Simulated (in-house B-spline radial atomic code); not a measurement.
**Sg⁵⁷⁺: ionisation energy by several methods**

How far do functionals differ on the ionisation energy of Sg⁵⁷⁺? Each run solves Sg⁵⁷⁺ and then the next ion ([Kr] 4d10 4f2).

Method: scalar-relativistic (X2C), several functionals, spin-polarised; spherical all-electron atom at the radial basis limit. Code: in-house B-spline radial atomic code version 1.

**1. What is computed**

* element: seaborgium (Z = 106)
* charge: +57
* electrons: 49
* configuration: [Kr] 4d10 4f3
* nucleus: Fermi, rms radius 5.967 fm

The outer shells:

[Kr] 4d10 4f3
```
[Kr] core
4d [↑↓][↑↓][↑↓][↑↓][↑↓]
4f [↑ ][↑ ][↑ ][  ][  ][  ][  ]
```

Where spins are not typed, each open shell is filled with up spins first.

The configuration is taken from the isoelectronic series, and need not be the lowest at this charge.

**2. Hartree-Fock**

Settings of the run:

```ini
Z = 106
electrons = 49.0
configuration = [Kr] 4d10 4f3
hamiltonian = x2c
method = hf
spin_polarised = True
nucleus = fermi
rms_radius = 5.966643181944908
mass_number = 269
atomic_mass = 269.128495
speed_of_light = 137.035999084
```

Main fields of the result record, rounded:

```text
status: converged
scf [iteration, energy, orbital gradient]:
  - [1, -37995.2986374, 11.9]
  - [2, -38148.5714588, 1.43]
  - [3, -38152.3684963, 0.584]
  - [4, -38153.0220898, 0.24]
  - [5, -38153.1536108, 0.0413]
  - [6, -38153.157624, 0.000469]
  - [7, -38153.1576244, 1.66e-05]
  - [8, -38153.1576244, 5.46e-07]
energy [hartree]: {"total": -38153.1576244, "kinetic": 52258.9452647, "nuclear": -97827.1420981, "coulomb": 7918.49690612, "exact_exchange": -503.457697135}
orbitals [hartree, bohr; first row names the columns]:
  - ["name", "occ", "eps", "<r>", "<r^2>", "<1/r>", "r_max"]
  - ["1s up", 1.0, -6205.4039, 0.0098351, 0.00014482, 198.78, 0.0049358]
  - ["1s down", 1.0, -6205.4052, 0.0098351, 0.00014482, 198.78, 0.0049358]
  - ["2s up", 1.0, -1323.4364, 0.044348, 0.0024109, 48.936, 0.037836]
  - ["2s down", 1.0, -1323.4172, 0.044346, 0.0024107, 48.937, 0.037836]
  - ["2p up", 3.0, -1069.0989, 0.043527, 0.0023496, 30.269, 0.033172]
  - ["2p down", 3.0, -1069.0755, 0.043524, 0.0023492, 30.271, 0.033172]
  - ["3s up", 1.0, -430.55067, 0.11675, 0.015775, 16.776, 0.10923]
  - ["3s down", 1.0, -430.14893, 0.11667, 0.015751, 16.792, 0.10919]
  - ["3p up", 3.0, -360.81829, 0.12338, 0.017794, 11.949, 0.11464]
  - ["3p down", 3.0, -360.31793, 0.12325, 0.017756, 11.963, 0.11457]
  - ["3d up", 5.0, -308.28084, 0.11453, 0.015286, 10.43, 0.095095]
  - ["3d down", 5.0, -307.72113, 0.11431, 0.015223, 10.446, 0.094981]
  - ["4s up", 1.0, -188.37964, 0.24192, 0.066158, 7.3236, 0.23687]
  - ["4s down", 1.0, -187.81107, 0.24211, 0.066251, 7.3088, 0.23689]
  - ["4p up", 3.0, -163.76381, 0.25992, 0.076776, 5.6997, 0.25521]
  - ["4p down", 3.0, -163.21188, 0.26027, 0.076957, 5.6846, 0.25529]
  - ["4d up", 5.0, -142.88395, 0.26335, 0.079485, 5.0705, 0.25509]
  - ["4d down", 5.0, -142.18592, 0.26397, 0.079809, 5.0508, 0.25525]
  - ["4f up", 3.0, -126.44922, 0.24246, 0.066519, 4.7405, 0.20917]
sum_r [bohr^k]: {"-1": 1000.352, "1": 7.895646, "2": 1.899566}
specific_mass_shift [hartree m_e]: -16219.24
radius_at_0.001 [bohr]: 0.7774
radius_enclosing [bohr]: {"0.5": 0.1322, "0.9": 0.3169, "0.99": 0.4519}
slater [hartree]:
  F0(4d up,4d up): 3.4062
  F2(4d up,4d up): 1.7235
  F4(4d up,4d up): 1.1735
  F0(4d up,4d down): 3.4021
  F2(4d up,4d down): 1.7229
  F4(4d up,4d down): 1.1732
  F0(4d up,4f up): 3.5177
  F2(4d up,4f up): 1.7412
  F4(4d up,4f up): 1.1279
  G1(4d up,4f up): 1.7136
  G3(4d up,4f up): 1.2058
  G5(4d up,4f up): 0.89319
  F0(4d down,4d down): 3.3981
  F2(4d down,4d down): 1.7224
  F4(4d down,4d down): 1.173
  F0(4d down,4f up): 3.5136
  F2(4d down,4f up): 1.7406
  F4(4d down,4f up): 1.1276
  F0(4f up,4f up): 3.7278
  F2(4f up,4f up): 2.013
  F4(4f up,4f up): 1.3241
  F6(4f up,4f up): 0.97238
ionisation_energy [hartree]: 126.355321
```

It took 0.45 s on 1 thread, shared host.

The run also solves the next ion with the same method; the record keeps the difference, ionisation_energy. radius_at_0.001 is where the density falls to 0.001 electrons per bohr³.

Radial density 4πr²n(r) and radial functions P(r) = rR(r):

| r (bohr) | 4πr²n | 4d down | 4f up |
| --- | --- | --- | --- |
| 0.000960 | 80.85 | 0.0002 | 0.0000 |
| 0.00138 | 107.0 | 0.0004 | 0.0000 |
| 0.00198 | 135.7 | 0.0010 | 0.0000 |
| 0.00284 | 162.5 | 0.0024 | 0.0000 |
| 0.00408 | 179.9 | 0.0059 | 0.0000 |
| 0.00585 | 179.5 | 0.0145 | 0.0002 |
| 0.00840 | 160.2 | 0.0350 | 0.0006 |
| 0.0121 | 139.2 | 0.0833 | 0.0022 |
| 0.0173 | 149.3 | 0.1861 | 0.0077 |
| 0.0249 | 196.2 | 0.3937 | 0.0256 |
| 0.0357 | 217.2 | 0.7420 | 0.0794 |
| 0.0512 | 178.8 | 1.1843 | 0.2241 |
| 0.0735 | 183.2 | 1.4278 | 0.5566 |
| 0.106 | 199.7 | 0.9031 | 1.1637 |
| 0.152 | 115.1 | -0.5970 | 1.8838 |
| 0.218 | 111.4 | -2.0449 | 2.1925 |
| 0.312 | 77.27 | -1.9562 | 1.6300 |
| 0.448 | 10.76 | -0.7853 | 0.6430 |
| 0.644 | 0.1818 | -0.1082 | 0.1008 |
| 0.924 | 0.0001895 | -0.0035 | 0.0042 |

On the record's full grid the radial density has clear maxima near r = 0.0049, 0.036, 0.088, 0.22 bohr.

X-ray form factor of the spherical density:

| sinθ/λ (1/Å) | f (electrons) |
| --- | --- |
| 0 | 49.000 |
| 0.1 | 48.860 |
| 0.2 | 48.445 |
| 0.3 | 47.764 |
| 0.4 | 46.835 |
| 0.6 | 44.329 |
| 0.8 | 41.160 |
| 1 | 37.599 |
| 1.4 | 30.347 |
| 1.8 | 24.184 |
| 2.5 | 17.425 |
| 4 | 11.454 |
| 6 | 6.569 |

**3. BP86**

Changes to the settings of step 2:

```diff
@@ -4,3 +4,3 @@
 hamiltonian = x2c
-method = hf
+method = b88,p86
 spin_polarised = True
```

Result record:

```text
status: converged
scf [iteration, energy, orbital gradient]:
  - [1, -38008.6688147, 11.8]
  - [2, -38158.4431952, 1.86]
  - [3, -38165.184491, 0.716]
  - [4, -38166.2101241, 0.277]
  - [5, -38166.3802254, 0.0629]
  - [6, -38166.38992, 0.000707]
  - [7, -38166.389921, 1.45e-05]
  - [8, -38166.389921, 3.65e-07]
energy [hartree]: {"total": -38166.389921, "kinetic": 52314.9340354, "nuclear": -97884.0720889, "coulomb": 7923.23697403, "xc": -520.488841498}
orbitals [hartree, bohr; first row names the columns]:
  - ["name", "occ", "eps", "<r>"]
  - ["1s up", 1.0, -6164.1472, 0.0098399]
  - ["1s down", 1.0, -6164.1477, 0.0098399]
  - ["2s up", 1.0, -1307.5736, 0.044371]
  - ["2s down", 1.0, -1307.5653, 0.04437]
  - ["2p up", 3.0, -1056.3334, 0.043521]
  - ["2p down", 3.0, -1056.3245, 0.04352]
  - ["3s up", 1.0, -422.80839, 0.11687]
  - ["3s down", 1.0, -422.57719, 0.11682]
  - ["3p up", 3.0, -354.53803, 0.12352]
  - ["3p down", 3.0, -354.27913, 0.12346]
  - ["3d up", 5.0, -303.36549, 0.11461]
  - ["3d down", 5.0, -303.15856, 0.11453]
  - ["4s up", 1.0, -184.68916, 0.24147]
  - ["4s down", 1.0, -184.36108, 0.24162]
  - ["4p up", 3.0, -160.73206, 0.26004]
  - ["4p down", 3.0, -160.44092, 0.26025]
  - ["4d up", 5.0, -140.8205, 0.26323]
  - ["4d down", 5.0, -140.53148, 0.26351]
  - ["4f up", 3.0, -124.69452, 0.24228]
sum_r [bohr^k]: {"-1": 1001.089, "1": 7.894386, "2": 1.898971}
ionisation_energy [hartree]: 126.4042
```

It took 0.27 s on 1 thread, shared host.

**4. OLYP**

Changes to the settings of step 3:

```diff
@@ -4,3 +4,3 @@
 hamiltonian = x2c
-method = b88,p86
+method = optx,lyp
 spin_polarised = True
```

Result record:

```text
status: converged
scf [iteration, energy, orbital gradient]:
  - [1, -38012.4862254, 11.8]
  - [2, -38163.4078285, 1.87]
  - [3, -38170.1544393, 0.726]
  - [4, -38171.1829764, 0.282]
  - [5, -38171.3541265, 0.0633]
  - [6, -38171.3637916, 0.000757]
  - [7, -38171.3637927, 1.55e-05]
  - [8, -38171.3637927, 4.94e-07]
energy [hartree]: {"total": -38171.3637927, "kinetic": 52317.1624155, "nuclear": -97889.0857972, "coulomb": 7926.12756204, "xc": -525.567973044}
orbitals [hartree, bohr; first row names the columns]:
  - ["name", "occ", "eps", "<r>"]
  - ["1s up", 1.0, -6162.6264, 0.009842]
  - ["1s down", 1.0, -6162.6271, 0.009842]
  - ["2s up", 1.0, -1307.9184, 0.044375]
  - ["2s down", 1.0, -1307.9067, 0.044374]
  - ["2p up", 3.0, -1056.7586, 0.043525]
  - ["2p down", 3.0, -1056.7466, 0.043524]
  - ["3s up", 1.0, -423.07627, 0.11688]
  - ["3s down", 1.0, -422.82665, 0.11682]
  - ["3p up", 3.0, -354.81822, 0.12352]
  - ["3p down", 3.0, -354.53515, 0.12344]
  - ["3d up", 5.0, -303.712, 0.11458]
  - ["3d down", 5.0, -303.48607, 0.11449]
  - ["4s up", 1.0, -184.86483, 0.24137]
  - ["4s down", 1.0, -184.51033, 0.24154]
  - ["4p up", 3.0, -160.89479, 0.2599]
  - ["4p down", 3.0, -160.5805, 0.26011]
  - ["4d up", 5.0, -141.00401, 0.263]
  - ["4d down", 5.0, -140.68821, 0.26329]
  - ["4f up", 3.0, -124.89139, 0.24203]
sum_r [bohr^k]: {"-1": 1001.127, "1": 7.889963, "2": 1.896531}
ionisation_energy [hartree]: 126.599021
```

Run time: 0.27 s. Hardware: 1 thread, shared host.

**5. M06-L**

Changes to the settings of step 4:

```diff
@@ -4,3 +4,3 @@
 hamiltonian = x2c
-method = optx,lyp
+method = m06l
 spin_polarised = True
```

Result record:

```text
status: converged
scf [iteration, energy, orbital gradient]:
  - [1, -38159.0618048, 0.454]
  - [2, -38159.098624, 0.0131]
  - [3, -38159.0989235, 0.012]
  - [4, -38159.0999217, 0.0132]
  - [5, -38159.1001888, 0.00254]
  - [6, -38159.100192, 0.000334]
  - [7, -38159.1001923, 0.000318]
  - [8, -38159.1001924, 0.000105]
  - [9, -38159.1001924, 7.67e-06]
  - [10, -38159.1001924, 1.41e-06]
  - [11, -38159.1001924, 1.01e-07]
energy [hartree]: {"total": -38159.1001924, "kinetic": 52283.3699667, "nuclear": -97851.7155993, "coulomb": 7922.426917, "xc": -513.181476804}
orbitals [hartree, bohr; first row names the columns]:
  - ["name", "occ", "eps", "<r>"]
  - ["1s up", 1.0, -6167.2524, 0.0098434]
  - ["1s down", 1.0, -6167.253, 0.0098434]
  - ["2s up", 1.0, -1310.2054, 0.044362]
  - ["2s down", 1.0, -1310.1933, 0.044361]
  - ["2p up", 3.0, -1058.2031, 0.043531]
  - ["2p down", 3.0, -1058.1895, 0.043529]
  - ["3s up", 1.0, -424.3338, 0.11677]
  - ["3s down", 1.0, -424.03859, 0.11671]
  - ["3p up", 3.0, -355.59754, 0.12344]
  - ["3p down", 3.0, -355.26399, 0.12336]
  - ["3d up", 5.0, -304.04384, 0.11463]
  - ["3d down", 5.0, -303.77193, 0.11453]
  - ["4s up", 1.0, -185.43793, 0.24153]
  - ["4s down", 1.0, -184.96378, 0.24178]
  - ["4p up", 3.0, -161.30338, 0.2598]
  - ["4p down", 3.0, -160.88575, 0.26016]
  - ["4d up", 5.0, -141.10229, 0.26317]
  - ["4d down", 5.0, -140.69389, 0.26365]
  - ["4f up", 3.0, -124.73481, 0.24254]
sum_r [bohr^k]: {"-1": 1000.676, "1": 7.894202, "2": 1.898241}
ionisation_energy [hartree]: 126.424004
```

Wall time 0.49 s (1 thread, shared host).

Meta-GGA runs start from a PBE run whose iterations are not counted.

**6. The ladder**

| method | rung | total energy (hartree) | ΔSCF (eV) | −ε highest (eV) |
| --- | --- | --- | --- | --- |
| BP86 | GGA | -38166.3899 | 3439.63 | 3393.11 (4f up) |
| OLYP | GGA | -38171.3638 | 3444.93 | 3398.47 (4f up) |
| M06-L | meta-GGA | -38159.1002 | 3440.17 | 3394.21 (4f up) |
| Hartree-Fock | Hartree-Fock | -38153.1576 | 3438.30 | 3440.86 (4f up) |

What this shows: For the ionisation energy the methods span 6.63 eV, from Hartree-Fock (3438.30 eV) to OLYP (3444.93 eV), which is 0.19 % of the mean. No tabulated value is at hand. Relativistic terms that a run leaves out are large in so heavy an atom.

Members of this set that are not shown: 3 used exact exchange with fractional occupations of an open shell, which is unsound here.

What each method cost (CPU seconds, one thread, shared host; runs marked * also made radial tables):

| method | CPU time |
| --- | --- |
| BP86* | 0.27 s |
| OLYP* | 0.27 s |
| Hartree-Fock* | 0.45 s |
| M06-L | 0.49 s |
